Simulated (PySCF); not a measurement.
# C₂H₇GaO: NMR shifts at several levels of theory, part 2 of 2

PySCF 2.14.0. Atoms count from 0. The steps go on from the part before.

## 9. Shielding tensors: LC-wPBE/pcSseg-2

The job: settings as JSON, then the geometry in Å.

```
{"job": {"kind": "nmr", "xc": "LC-wPBE", "basis": "pcSseg-2", "pop": false}, "charge": 0, "multiplicity": 1}
C     -2.164249    -0.407719     0.242705
O     -0.792443    -0.568252     0.418416
Ga     0.481514     0.564164    -0.128157
C      2.297532    -0.006590     0.302049
H     -2.572808    -1.198992    -0.413337
H     -2.690025    -0.486104     1.212035
H     -2.442940     0.567222    -0.205676
H     -0.047566     1.851936    -0.855917
H      2.329312    -1.093353     0.464407
H      2.632999     0.487839     1.228001
H      3.006799     0.263812    -0.494605
```

Method: GIAO LC-wPBE/pcSseg-2 NMR shielding, non-relativistic, gas phase.

What it wrote:

```text
coarse grid: 40264 points
cycle   1  E = -2080.1108255465  dE = -3.762e-01  |g| = 1.372e+00  |ddm| = 2.093e+00
cycle   2  E = -2079.9877306262  dE =  1.231e-01  |g| = 1.747e+00  |ddm| = 9.848e-01
cycle   3  E = -2080.2849180247  dE = -2.972e-01  |g| = 9.933e-02  |ddm| = 5.944e-01
cycle   4  E = -2080.2864703412  dE = -1.552e-03  |g| = 3.225e-02  |ddm| = 6.932e-02
cycle   5  E = -2080.2866883554  dE = -2.180e-04  |g| = 1.223e-02  |ddm| = 2.363e-02
cycle   6  E = -2080.2867100781  dE = -2.172e-05  |g| = 4.893e-03  |ddm| = 9.786e-03
cycle   7  E = -2080.2867152648  dE = -5.187e-06  |g| = 6.244e-04  |ddm| = 3.195e-03
final grid: 84520 points
cycle   8  E = -2080.2866911558  dE = -4.582e-07  |g| = 4.497e-04  |ddm| = 1.422e-03
cycle   9  E = -2080.2866911823  dE = -2.648e-08  |g| = 4.488e-04  |ddm| = 4.045e-04
cycle  10  E = -2080.2866912035  dE = -2.119e-08  |g| = 9.077e-05  |ddm| = 1.563e-04
cycle  11  E = -2080.2866912049  dE = -1.333e-09  |g| = 3.170e-05  |ddm| = 6.037e-05
cycle  12  E = -2080.2866912053  dE = -4.811e-10  |g| = 5.327e-06  |ddm| = 5.392e-05
converged SCF energy = -2080.2866912053

GIAO shielding tensors (ppm)
atom      isotropic    diamagn.    paramagn.     s11        s22        s33       span
  0 C      129.234     234.191    -104.958    100.520    100.815    186.365     85.845
  1 O      247.687     388.575    -140.888     75.733    295.984    371.343    295.610
  2 Ga    1254.066    2641.612   -1387.546   1077.944   1165.066   1519.188    441.245
  3 C      195.354     235.619     -40.265    186.143    196.921    203.000     16.857
  4 H       27.431      28.219      -0.788     23.316     24.953     34.024     10.708
  5 H       27.413      28.044      -0.631     23.313     24.981     33.946     10.633
  6 H       27.390      28.913      -1.524     23.321     25.518     33.329     10.008
  7 H       25.871      29.195      -3.324     20.425     20.608     36.582     16.156
  8 H       31.118      28.392       2.726     25.666     28.868     38.820     13.153
  9 H       31.432      27.825       3.608     26.814     28.095     39.388     12.573
 10 H       31.316      27.892       3.424     26.542     27.980     39.424     12.882
```

Run time: 53 s. Hardware: 1 thread of Arm Neoverse V1, shared host; peak memory 1.1 GiB.

Key values: δ C0 59.1, C3 -7.1, O1 84.9, Ga2 457, H7 5.45, H4 3.91 ppm (means over like atoms).

## 10. Shielding tensors: PBE0/6-31G

Settings changed since step 9:

```diff
@@ -1,2 +1,2 @@
-{"job": {"kind": "nmr", "xc": "LC-wPBE", "basis": "pcSseg-2", "pop": false}, "charge": 0, "multiplicity": 1}
+{"job": {"kind": "nmr", "xc": "PBE0", "basis": "6-31G", "pop": true}, "charge": 0, "multiplicity": 1}
 C     -2.164249    -0.407719     0.242705
```

With the program's defaults for keys left out, this is: GIAO PBE0/6-31G NMR shielding, non-relativistic, gas phase.

What it wrote:

```text
coarse grid: 40264 points
cycle   1  E = -2079.5709776052  dE = -3.062e-01  |g| = 7.499e-01  |ddm| = 2.892e+00
cycle   2  E = -2079.0385849432  dE =  5.324e-01  |g| = 1.701e+00  |ddm| = 2.236e+00
cycle   3  E = -2079.6870973419  dE = -6.485e-01  |g| = 1.719e-01  |ddm| = 1.723e+00
cycle   4  E = -2079.6936088218  dE = -6.511e-03  |g| = 7.974e-02  |ddm| = 2.343e-01
cycle   5  E = -2079.6952797703  dE = -1.671e-03  |g| = 6.554e-03  |ddm| = 7.279e-02
cycle   6  E = -2079.6952912914  dE = -1.152e-05  |g| = 2.646e-03  |ddm| = 1.008e-02
cycle   7  E = -2079.6952920559  dE = -7.646e-07  |g| = 4.168e-04  |ddm| = 1.490e-03
final grid: 84520 points
cycle   8  E = -2079.6953515566  dE = -2.422e-08  |g| = 4.365e-04  |ddm| = 1.039e-03
cycle   9  E = -2079.6953515443  dE =  1.225e-08  |g| = 5.061e-04  |ddm| = 7.580e-04
cycle  10  E = -2079.6953515927  dE = -4.838e-08  |g| = 5.258e-05  |ddm| = 4.000e-04
cycle  11  E = -2079.6953515933  dE = -5.734e-10  |g| = 1.386e-05  |ddm| = 5.696e-05
converged SCF energy = -2079.6953515933

GIAO shielding tensors (ppm)
atom      isotropic    diamagn.    paramagn.     s11        s22        s33       span
  0 C      143.311     239.630     -96.319    117.293    118.017    194.624     77.332
  1 O      203.643     394.711    -191.067    -21.580    270.427    362.083    383.663
  2 Ga    1650.540    2633.148    -982.609   1542.899   1555.329   1853.391    310.492
  3 C      200.536     248.517     -47.980    188.743    201.699    211.167     22.424
  4 H       28.364      27.761       0.603     23.982     26.109     35.001     11.018
  5 H       28.328      27.829       0.499     24.008     26.084     34.892     10.884
  6 H       28.506      27.969       0.537     24.177     26.834     34.507     10.330
  7 H       25.984      29.125      -3.141     19.616     21.462     36.872     17.256
  8 H       32.145      29.349       2.796     26.316     30.210     39.909     13.593
  9 H       32.585      29.211       3.374     27.618     29.458     40.679     13.061
 10 H       32.487      29.150       3.337     27.579     29.261     40.620     13.041
```

Wall time 5.7 s (1 thread of Arm Neoverse V1, shared host); peak memory 0.41 GiB.

This run: δ C0 56.2, C3 -1.0, O1 114.8, Ga2 392, H7 6.63, H4 4.21 ppm (means over like atoms).

## 11. Side by side: NMR shifts

Shifts (ppm), means over like atoms, with basis size and wall time:

| run | C0 | C3 | H7 | H4 | H8 | O1 | Ga2 | functions | time |
| --- | --- | --- | --- | --- | --- | --- | --- | --- | --- |
| PBE0/pcSseg-2 | 60.3 | -6.2 | 5.71 | 4.03 | 0.05 | 113.1 | 447 | 269 | 31 s |
| mPW1PW91/pcSseg-2 | 60.4 | -5.8 | 5.70 | 4.00 | 0.06 | 112.0 | 444 | 269 | 30 s |
| WP04/pcSseg-2 | 60.6 | -4.4 | 5.01 | 3.74 | 0.10 | 100.1 | 356 | 269 | 31 s |
| B97-2/pcSseg-2 | 60.1 | -5.7 | 5.64 | 4.01 | 0.06 | 110.8 | 432 | 269 | 29 s |
| BHandHLYP/pcSseg-2 | 58.1 | -7.0 | 5.38 | 3.87 | 0.03 | 89.2 | 415 | 269 | 29 s |
| CAM-B3LYP/pcSseg-2 | 60.1 | -6.3 | 5.67 | 4.07 | 0.08 | 112.3 | 466 | 269 | 42 s |
| wB97X-D/pcSseg-2 | 59.9 | -5.9 | 5.67 | 3.99 | 0.08 | 108.3 | 459 | 269 | 42 s |
| LC-wPBE/pcSseg-2 | 59.1 | -7.1 | 5.45 | 3.91 | 0.03 | 84.9 | 457 | 269 | 53 s |
| PBE0/6-31G | 56.2 | -1.0 | 6.63 | 4.21 | 0.21 | 114.8 | 392 | 68 | 5.7 s |

## 12. Results

The summary covers parts 1 to 2.

| quantity | value |
| --- | --- |
| ¹³C shifts against TMS (PBE0/pcSseg-2) | 60.3, -6.2 ppm |
| ¹H shifts against TMS (PBE0/pcSseg-2, means over atoms taken as alike) | 5.71, 4.03, 0.05 ppm |
| ¹⁷O shifts against H2O (PBE0/pcSseg-2) | 113.1 ppm |
| ⁷¹Ga shifts against GaH4- (PBE0/pcSseg-2) | 447 ppm |
| range of the shift of Ga2 | 356 to 466 ppm |

What this shows: Single values in the summary come from the first run of each kind that ended normally (PBE0/pcSseg-2), which need not be the best level. The most deshielded carbon is C0 (methyl carbon bonded to O), at 60.3 ppm: pulled downfield by the heteroatom. At PBE0/pcSseg-2: The largest span, 415 ppm, is at Ga2, where the paramagnetic term is -1372 ppm. Across the 9 runs the shift of Ga2 moves most, between 356 (WP04/pcSseg-2) and 466 ppm (CAM-B3LYP/pcSseg-2). Part of that comes from the computed reference. Spin-orbit coupling is left out, which matters for shieldings and couplings at and beside the heavy atoms.
